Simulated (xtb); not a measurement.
# CH8B2GeO (SMILES BCB[O][GeH3]), step by step

We compute a structure relaxation (GFN1-xTB), then vibrational wavenumbers of CH8B2GeO. 

The results are computed with xtb 6.7.1.

1 further run of the same task is left out (set aside as unsound or not needed).

## 1. The system as given

The species is CH8B2GeO (13 atoms), meant as a singlet with charge 0. As SMILES, `BCB[O][GeH3]`. Geometry: a GFN2-xTB relaxation, a rough one for these elements and not checked as a minimum. This is one conformer, not always the lowest. The run starts from this shape.

Bond lengths: B1–C2 1.553 Å, C2–B3 1.604 Å, B3–O4 1.326 Å, O4–Ge5 1.742 Å, B1–H6 1.170 Å, B1–H7 1.176 Å, C2–H8 1.091 Å, C2–H9 1.087 Å, B3–H10 1.178 Å, Ge5–H11 1.502 Å, Ge5–H12 1.499 Å, Ge5–H13 1.497 Å. Some angles: B1–C2–B3 104.0°, C2–B3–O4 122.2°, B3–O4–Ge5 141.6°, B1–C2–H8 112.2°, B1–C2–H9 114.1°, B3–C2–H8 107.0°, B3–C2–H9 109.8°, C2–B1–H6 121.0°, C2–B1–H7 119.7°, C2–B3–H10 120.9°.

## 2. A structure relaxation at GFN1-xTB (ALPB benzene) (run 1)

Input file struc.tmol:

```
$coord
     -1.524838907222      3.170506902852     -0.442233707685  b
     -1.406353079208      1.473967479947      1.950121771569  c
      1.430673854432      0.409239089549      1.956792504789  b
      2.161185282428     -1.454276533728      0.449546947787  o
      1.100122960712     -3.326352616350     -2.041282159821  ge
     -1.088727912181      5.334904719692     -0.324314797508  h
     -1.932339448736      2.250871684303     -2.422836761644  h
     -2.662340650679     -0.156166966939      1.812266250777  h
     -1.777759851742      2.471837360055      3.706263156445  h
      2.970914029569      1.266003119932      3.316922882988  h
     -1.734088281002     -3.429361587403     -2.168593008837  h
      2.232749210768     -5.850686568148     -1.434736765600  h
      2.230802792859     -2.160467186501     -4.357916313261  h
$end
```

Command:

```console
$ xtb struc.tmol --alpb benzene --gfn1 --opt vtight | tee xtb.out
```

Log:

```text
* xtb version 6.7.1
   ID    Z sym.   atoms
    1    5 b      1, 3
    2    6 c      2
    3    8 o      4
    4   32 ge     5
    5    1 h      6-13

           -------------------------------------------------
          |                Calculation Setup                |
           -------------------------------------------------

          program call               : xtb struc.tmol --alpb benzene --gfn1 --opt vtight
          coordinate file            : struc.tmol
          omp threads                :                     1

########################################################################
[WARNING] Please study the warnings concerning your input carefully
-1- prog_main_parseArguments: The use of '--gfn1' is discouraged, please use '--gfn 1' next time
########################################################################

           -------------------------------------------------
          |                 G F N 1 - x T B                 |
           -------------------------------------------------

      * Hamiltonian:
        H0-scaling (s, p, d)           1.850000    2.250000    2.000000
        zeta-weighting                 0.000000
      * Dispersion:
        s8                             2.400000
        a1                             0.630000
        a2                             5.000000
        s9                             0.000000
      * Repulsion:
        kExp                           1.500000
        rExp                           1.000000
      * Coulomb:
        alpha                          2.000000
        third order                    atomic
        anisotropic                    false
      * Halogen bond correction:
        rad-scale                      1.300000
        damping                        0.440000

      * Solvation model:               ALPB
        Solvent                        benzene
        Parameter file                 internal GFN1-xTB/ALPB
        Dielectric constant                7.0000E+00
        Reference state                gsolv [1 M gas/solution]
        Free energy shift                  5.0562E-03 Eh       3.1728E+00 kcal/mol
        Temperature                        2.9815E+02 K
        Density                            8.6700E-01 kg/L
        Solvent mass                       7.8110E+01 g/mol
        Interaction kernel             P16
        Born radius scaling (c1)           1.7593E+00
        Born radii integrator          GBOBC
        Born offset                        0.0000E+00 a0       0.0000E+00 AA
        H-bond correction              false
        Ion screening                  false
        Surface tension                    1.0000E-05 Eh       1.5569E+01 dyn/cm
        Grid points                               230 per atom

          ...................................................
          :                      SETUP                      :
          :.................................................:
          :  # basis functions                  42          :
          :  # atomic orbitals                  41          :
          :  # shells                           27          :
          :  # electrons                        28          :
          :  # halogen bonds                     0          :
          :  max. iterations                   250          :
          :  Hamiltonian                  GFN1-xTB          :
          :  restarted?                      false          :
          :  GBSA solvation                   true          :
          :  PC potential                    false          :
          :  electronic temp.          300.0000000     K    :
          :  accuracy                    1.0000000          :
          :  -> integral cutoff          0.2500000E+02      :
          :  -> integral neglect         0.1000000E-07      :
          :  -> SCF convergence          0.1000000E-05 Eh   :
          :  -> wf. convergence          0.2000000E-04 e    :
          :  Broyden damping             0.4000000          :
          :  net charge                          0          :
          :  unpaired electrons                  0          :
          ...................................................

 iter      E             dE          RMSdq      gap      omega  full diag
   1    -15.6389048 -0.156389E+02  0.770E+00    4.33       0.0  T
   2    -15.7031314 -0.642266E-01  0.455E+00    3.57       1.0  T
   3    -15.5950902  0.108041E+00  0.269E+00    4.00       1.0  T
[... 9 lines of this table left out ...]
  13    -15.7808380 -0.113509E-11  0.546E-06    4.00    5083.8  T

   *** convergence criteria satisfied after 13 iterations ***

         #    Occupation            Energy/Eh            Energy/eV
      -------------------------------------------------------------
         1        2.0000           -0.7794118             -21.2089
       ...           ...                  ...                  ...
         8        2.0000           -0.5259392             -14.3115
         9        2.0000           -0.5032111             -13.6931
        10        2.0000           -0.4785002             -13.0207
[... 8 lines of this table left out ...]
        19                         -0.1955137              -5.3202
       ...                                ...                  ...
        41                          0.5985108              16.2863
      -------------------------------------------------------------
                  HL-Gap            0.1469188 Eh            3.9979 eV
             Fermi-level           -0.3577919 Eh           -9.7360 eV

[... 12 lines left out ...]
         :: total energy             -15.626887458451 Eh    ::
[... 37 lines left out ...]
          :   energy convergence         0.1000000E-06 Eh   :
          :   grad. convergence          0.2000000E-03 Eh/α :
[... 26 lines left out ...]
 * total energy  :   -15.6268875 Eh     change       -0.8668621E-12 Eh
[... 16 lines left out ...]
 * total energy  :   -15.6291034 Eh     change       -0.2215903E-02 Eh
[... 16 lines left out ...]
 * total energy  :   -15.6296452 Eh     change       -0.5418302E-03 Eh
[... 18 lines left out ...]
 * total energy  :   -15.6299105 Eh     change       -0.2652968E-03 Eh
[... 18 lines left out ...]
 * total energy  :   -15.6300371 Eh     change       -0.1266271E-03 Eh
[... 18 lines left out ...]
 * total energy  :   -15.6301366 Eh     change       -0.9945522E-04 Eh
[... 18 lines left out ...]
 * total energy  :   -15.6301729 Eh     change       -0.3632367E-04 Eh
[... 17 lines left out ...]
 * total energy  :   -15.6301988 Eh     change       -0.2594509E-04 Eh
[... 17 lines left out ...]
 * total energy  :   -15.6302285 Eh     change       -0.2966607E-04 Eh
[... 17 lines left out ...]
 * total energy  :   -15.6302429 Eh     change       -0.1442511E-04 Eh
[... 16 lines left out ...]
 * total energy  :   -15.6302540 Eh     change       -0.1105885E-04 Eh
[... 17 lines left out ...]
 * total energy  :   -15.6302730 Eh     change       -0.1905488E-04 Eh
[... 17 lines left out ...]
 * total energy  :   -15.6302829 Eh     change       -0.9811512E-05 Eh
[... 17 lines left out ...]
 * total energy  :   -15.6302862 Eh     change       -0.3345397E-05 Eh
[... 16 lines left out ...]
 * total energy  :   -15.6302867 Eh     change       -0.4892252E-06 Eh
[... 15 lines left out ...]
 * total energy  :   -15.6302869 Eh     change       -0.1777401E-06 Eh
[... 14 lines left out ...]
 * total energy  :   -15.6302870 Eh     change       -0.8568129E-07 Eh
[... 4 lines left out ...]
   *** GEOMETRY OPTIMIZATION CONVERGED AFTER 17 ITERATIONS ***
[... 2 lines left out ...]
 total energy gain   :        -0.0033995 Eh       -2.1332 kcal/mol
[... 15 lines left out ...]
 final structure:
[... 38 lines left out ...]
          |                Final Singlepoint                |
[... 19 lines left out ...]
          :  -> SCF convergence          0.1000000E-05 Eh   :
          :  -> wf. convergence          0.2000000E-04 e    :
[... 10 lines left out ...]
   *** convergence criteria satisfied after 3 iterations ***
[... 16 lines left out ...]
 SCC (total)                   0 d,  0 h,  0 min,  0.012 sec
 SCC setup                      ...        0 min,  0.000 sec (  2.776%)
 Dispersion                     ...        0 min,  0.000 sec (  0.297%)
 classical contributions        ...        0 min,  0.000 sec (  0.126%)
 integral evaluation            ...        0 min,  0.003 sec ( 26.633%)
 iterations                     ...        0 min,  0.001 sec ( 10.984%)
 molecular gradient             ...        0 min,  0.007 sec ( 57.797%)
 printout                       ...        0 min,  0.000 sec (  1.250%)

         :::::::::::::::::::::::::::::::::::::::::::::::::::::
         ::                     SUMMARY                     ::
         :::::::::::::::::::::::::::::::::::::::::::::::::::::
         :: total energy             -15.630286954472 Eh    ::
         :: w/o Gsasa/hb/shift       -15.622926958984 Eh    ::
         :: gradient norm              0.000095440897 Eh/a0 ::
         :: HOMO-LUMO gap              4.043252096907 eV    ::
         ::.................................................::
         :: SCC energy               -15.776481485448 Eh    ::
         :: -> electrostatic           0.059706377176 Eh    ::
         :: -> Gsolv                  -0.009769196557 Eh    ::
         ::    -> Gelec               -0.002409201069 Eh    ::
         ::    -> Gsasa               -0.012416153666 Eh    ::
         ::    -> Ghb                  0.000000000000 Eh    ::
         ::    -> Gshift               0.005056158178 Eh    ::
         :: repulsion energy           0.150545341142 Eh    ::
         :: dispersion energy         -0.004350810166 Eh    ::
         :: halogen bond corr.         0.000000000000 Eh    ::
         :: add. restraining           0.000000000000 Eh    ::
         :: total charge              -0.000000000000 e     ::
         :::::::::::::::::::::::::::::::::::::::::::::::::::::

           -------------------------------------------------
          |                Property Printout                |
           -------------------------------------------------

    * Orbital Energies and Occupations

         #    Occupation            Energy/Eh            Energy/eV
      -------------------------------------------------------------
         1        2.0000           -0.7697294             -20.9454
         2        2.0000           -0.6708266             -18.2541
         3        2.0000           -0.6260759             -17.0364
[... 21 lines of this table left out ...]
        25                         -0.0732956              -1.9945
       ...                                ...                  ...
        41                          0.5677622              15.4496
      -------------------------------------------------------------
                  HL-Gap            0.1485868 Eh            4.0433 eV
             Fermi-level           -0.3576436 Eh           -9.7320 eV

  Mulliken/CM5 charges         n(s)   n(p)   n(d)
     1      0.22389 -0.05936   1.022  1.754  0.000
     2     -0.23074 -0.20783   1.067  3.164  0.000
     3      0.41647  0.20559   0.924  1.659  0.000
[... 9 lines of this table left out ...]
    13     -0.02873  0.04218   1.029  0.000  0.000

Wiberg/Mayer (AO) data.
largest (>0.10) Wiberg bond orders for each atom

 ---------------------------------------------------------------------------
     #   Z sym  total        # sym  WBO       # sym  WBO       # sym  WBO
 ---------------------------------------------------------------------------
     1   5      3.202 --     2      1.121     6      0.963     7      0.895
                             3      0.107
     2   6      3.974 --     1      1.121     9      0.969     8      0.926
                             3      0.892
     3   5      3.233 --     4      1.227    10      0.917     2      0.892
                             1      0.107
     4   8      2.313 --     3      1.227     5      0.962
     5  32      3.980 --     4      0.962    12      0.916    13      0.916
                            11      0.914
     6   1      0.996 --     1      0.963
     7   1      0.998 --     1      0.895
     8   1      1.003 --     2      0.926
[... 4 lines of this table left out ...]
    13   1      1.000 --     5      0.916
 ---------------------------------------------------------------------------

Topologies differ in total number of bonds
Writing topology from bond orders to xtbtopo.mol

 dipole moment from electron density (au)
     X       Y       Z
  -0.4475  -0.3874  -0.1607  total (Debye):    1.559

           -------------------------------------------------
          |                Geometry Summary                 |
           -------------------------------------------------

      molecular mass/u    :      130.3232731
   center of mass at/Å    :        0.3741603      -0.8406103      -0.4251137
  moments of inertia/u·Å² :        0.7705074E+02   0.3029223E+03   0.3496338E+03
rotational constants/cm⁻¹ :        0.2187861E+00   0.5565002E-01   0.4821511E-01

 * 11 selected distances

     #   Z          #   Z                                           value/Å
     1   5          2   6                                         1.5367633
     2   6          3   5                                         1.6089312 (max)
     3   5          4   8                                         1.3428628
     1   5          6   1                                         1.1861310
     1   5          7   1                                         1.2084598
     2   6          8   1                                         1.0956110
     2   6          9   1                                         1.0886157 (min)
     3   5         10   1                                         1.1962441
     5  32         11   1                                         1.4800485
     5  32         12   1                                         1.4793773
     5  32         13   1                                         1.4793809

 * 5 distinct bonds (by element types)

   Z      Z             #   av. dist./Å        max./Å        min./Å
   1 H    5 B           3     1.1969450     1.2084598     1.1861310
   1 H    6 C           2     1.0921133     1.0956110     1.0886157
   5 B    6 C           2     1.5728472     1.6089312     1.5367633
   5 B    8 O           1     1.3428628     1.3428628     1.3428628
   1 H   32 Ge          3     1.4796022     1.4800485     1.4793773

optimized geometry written to: xtbopt.tmol

           -------------------------------------------------
          | TOTAL ENERGY              -15.630286954472 Eh   |
          | GRADIENT NORM               0.000095440897 Eh/α |
          | HOMO-LUMO GAP               4.043252096907 eV   |
           -------------------------------------------------

------------------------------------------------------------------------
------------------------------------------------------------------------
 total:
 * wall-time:     0 d,  0 h,  0 min,  0.257 sec
 *  cpu-time:     0 d,  0 h,  0 min,  0.257 sec
 * ratio c/w:     0.999 speedup
 SCF:
 * wall-time:     0 d,  0 h,  0 min,  0.017 sec
 *  cpu-time:     0 d,  0 h,  0 min,  0.016 sec
 * ratio c/w:     0.997 speedup
 ANC optimizer:
 * wall-time:     0 d,  0 h,  0 min,  0.232 sec
 *  cpu-time:     0 d,  0 h,  0 min,  0.232 sec
 * ratio c/w:     0.999 speedup
```

Standard error:

```text
normal termination of xtb
```

Run time: 0.27 s. Hardware: 1 thread of Arm Neoverse N1, shared host.

Step by step:

```
step  energy from the first frame kept (eV)
   0                                 0.0000
   1                                -0.0603
   2                                -0.0750
   3                                -0.0823
   4                                -0.0857
   5                                -0.0884
   6                                -0.0894
   7                                -0.0901
   8                                -0.0909
   9                                -0.0913
  10                                -0.0916
  11                                -0.0921
  12                                -0.0924
  13                                -0.0925
  14                                -0.0925
  15                                -0.0925
  16                                -0.0925
```

After the run. Bond lengths: B1–C2 1.537 Å, C2–B3 1.609 Å, B3–O4 1.343 Å, O4–Ge5 1.820 Å, B1–H6 1.186 Å, B1–H7 1.208 Å, C2–H8 1.096 Å, C2–H9 1.089 Å, B3–H10 1.196 Å, Ge5–H11 1.480 Å, Ge5–H12 1.479 Å, Ge5–H13 1.479 Å. Some angles: B1–C2–B3 105.8°, C2–B3–O4 121.9°, B3–O4–Ge5 138.4°, B1–C2–H8 111.9°, B1–C2–H9 114.1°, B3–C2–H8 105.4°, B3–C2–H9 109.6°, C2–B1–H6 122.4°, C2–B1–H7 119.5°, C2–B3–H10 119.7°.

(Part 1 of 2 ends here.)
